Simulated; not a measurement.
# SiCNCl2F (SMILES N#C[Si](F)(Cl)Cl) at wB97X/cc-pVDZ

Aim: the energy change on altering one bond length of SiCNCl2F at wB97X/cc-pVDZ, from 2 runs. 

Program for the calculation: unnamed code.

136 further runs of the same task are left out: 6 that didn't finish, 130 set aside as unsound or not needed. Runs told in other sessions of the task aren't counted.

## (1) The system as given

SiCNCl2F: 6 atoms, total charge 0, spin state singlet. SMILES: `N#C[Si](F)(Cl)Cl`. The coordinates come from a PBE0-D4/def2-TZVP relaxation.

Bond lengths: N1–C2 1.151 Å, C2–Si3 1.830 Å, Si3–F4 1.572 Å, Si3–Cl5 2.006 Å, Si3–Cl6 2.006 Å. Angles: N1–C2–Si3 179.1°, C2–Si3–F4 107.4°, C2–Si3–Cl5 109.0°, C2–Si3–Cl6 109.0°, F4–Si3–Cl5 109.6°, F4–Si3–Cl6 109.6°, Cl5–Si3–Cl6 112.0°.

## (2) The energy at wB97X/cc-pVDZ

Input file input.yaml:

```yaml
crystal:
  periodic: [false, false, false]
  atoms:
    - symbol: "N"
      position_ang: [1.752600, -1.361000, 1.114200]
    - symbol: C
      position_ang: [0.923100, -0.763300, 0.585900]
    - symbol: Si
      position_ang: [-0.381900, 0.210300, -0.249400]
    - symbol: F
      position_ang: [-1.471500, -0.801900, -0.758800]
    - symbol: Cl
      position_ang: [0.422900, 1.177100, -1.812500]
    - symbol: Cl
      position_ang: [-1.203100, 1.474700, 1.074300]
basis:
  gaussian:
    orbitals: cc-pVDZ
hamiltonian:
  xc: {name: wB97X}
accuracy: high
output:
  orbitals: {seedname: orbitals}
```

Run with:

```console
$ dft run input.yaml --threads 1 --pin off --max-ram 3480MiB --events-out events.jsonl --progress --plain --runs-dir runs
```

Standard output:

```text
Warning: RAYON_NUM_THREADS=1 ignored (pool sized by the plan → 1); use --threads N
Functional definition: wB97X
  name "wB97X"
  parameter omega = 0.3/bohr
  parameter cx = 0.157706
  parameter cx1 = 0.726479
  parameter cx2 = 1.04760
  parameter cx3 = -5.70635
  parameter cx4 = 13.2794
  parameter css1 = -4.33879
  parameter css2 = 18.2308
  parameter css3 = -31.7430
  parameter css4 = 17.2901
  parameter cos1 = 2.37031
  parameter cos2 = -11.3995
  parameter cos3 = 6.58405
  parameter cos4 = -3.78132
  exchange = spin_sum(e_x_unif_sr(omega)*poly(b97_u_x, 1 - cx, cx1, cx2, cx3, cx4)) + cx*exact_x_sr(omega)
      + exact_x_lr(omega)
  correlation = spin_sum(e_c_pw_same_spin*poly(b97_u_same, 1, css1, css2, css3, css4))
      + integral(e_c_pw_opposite_spin*poly(b97_u_opposite, 1, cos1, cos2, cos3, cos4))
2106 factors; integrals over basis functions are off by at most 3.2e-9 eV
381 factors; integrals over basis functions are off by at most 1.8e-9 eV
mean field evaluation 1: about -38164.8905 eV, gradient 4.5e1 eV
mean field evaluation 2: about -38162.8508 eV, gradient 5.8e1 eV
mean field evaluation 4: about -38169.1053 eV, gradient 2.7e0 eV
mean field evaluation 8: about -38169.2690 eV, gradient 3.3e-1 eV
mean field evaluation 16: about -38169.2692 eV, gradient 3.5e-5 eV
mean field -38169.26923213 eV, -1402.6947722207 hartree, gradient 5.6e-8 eV, S^2 0.000000; 0 other end points of the search recorded, 0 dependent functions left out
reference -38169.26922973 eV, -1402.6947721327 hartree; 35, 35 occupied and 61, 61 virtual orbitals, 2106 factors
Total energy: -38169.26922973 eV, -1402.6947721327 hartree
```


## (3) The distorted shape

Input file in.yaml:

```yaml
basis:
  gaussian:
    orbitals: cc-pVDZ
crystal:
  periodic: [false, false, false]
  atoms:
    - {symbol: "N", position_ang: [1.108776, -2.134420, 2.364648]}
    - {symbol: C, position_ang: [0.279276, -1.536720, 1.836348]}
    - {symbol: Si, position_ang: [-1.025724, -0.563120, 1.001048]}
    - {symbol: F, position_ang: [-2.115324, -1.575320, 0.491648]}
    - {symbol: Cl, position_ang: [0.422900, 1.177100, -1.812500]}
    - {symbol: Cl, position_ang: [-1.846924, 0.701280, 2.324748]}
output: {orbitals: {seedname: orbitals}}
hamiltonian:
  xc: {name: wB97X}
accuracy: high
```

Run with:

```console
$ dft run in.yaml --threads 1 --pin off --max-ram 3480MiB --events-out events.jsonl --progress --plain --runs-dir runs
```

Standard output, shortened:

```text
Warning: RAYON_NUM_THREADS=1 ignored (pool sized by the plan → 1); use --threads N
[... 2 set-up lines as earlier in the session ...]
[...]
      + exact_x_lr(omega)
[...]
      + integral(e_c_pw_opposite_spin*poly(b97_u_opposite, 1, cos1, cos2, cos3, cos4))
2045 factors; integrals over basis functions are off by at most 2.9e-9 eV
398 factors; integrals over basis functions are off by at most 1.9e-9 eV
[...]
mean field -38164.42871790 eV, -1402.5168866038 hartree, gradient 8.0e-8 eV, S^2 0.000000; 0 other end points of the search recorded, 0 dependent functions left out
reference -38164.42871523 eV, -1402.5168865057 hartree; 35, 35 occupied and 61, 61 virtual orbitals, 2045 factors
Total energy: -38164.42871523 eV, -1402.5168865057 hartree
```


## (4) Results

Level: wB97X/cc-pVDZ.

| quantity | value |
| --- | --- |
| first shape: total energy | -1402.69477 Eh |
| first shape: HOMO energy | -12.54 eV |
| first shape: LUMO energy | 1.00 eV |
| first shape: HOMO–LUMO gap | 13.54 eV |
| distorted shape: total energy | -1402.51689 Eh |
| distorted shape: HOMO energy | -10.22 eV |
| distorted shape: LUMO energy | -4.06 eV |
| distorted shape: HOMO–LUMO gap | 6.16 eV |
| energy change with the Si3–Cl5 bond stretched from 2.006 to 3.611 Å | 4.841 eV |

**Reading.** With the Si3–Cl5 bond stretched from 2.006 to 3.611 Å the energy rises by 4.84 eV (112 kcal/mol). The first shape isn't relaxed at this level, so the change isn't measured from a minimum. A restricted reference can't describe the breaking bond well at this length.

Run times: of two timed runs behind this (inputs of 6 atoms), the shorter took 37 s of wall time and the longer 40 s, on one thread of Arm Neoverse V1. The hosts were shared with other jobs. The program was a development build.
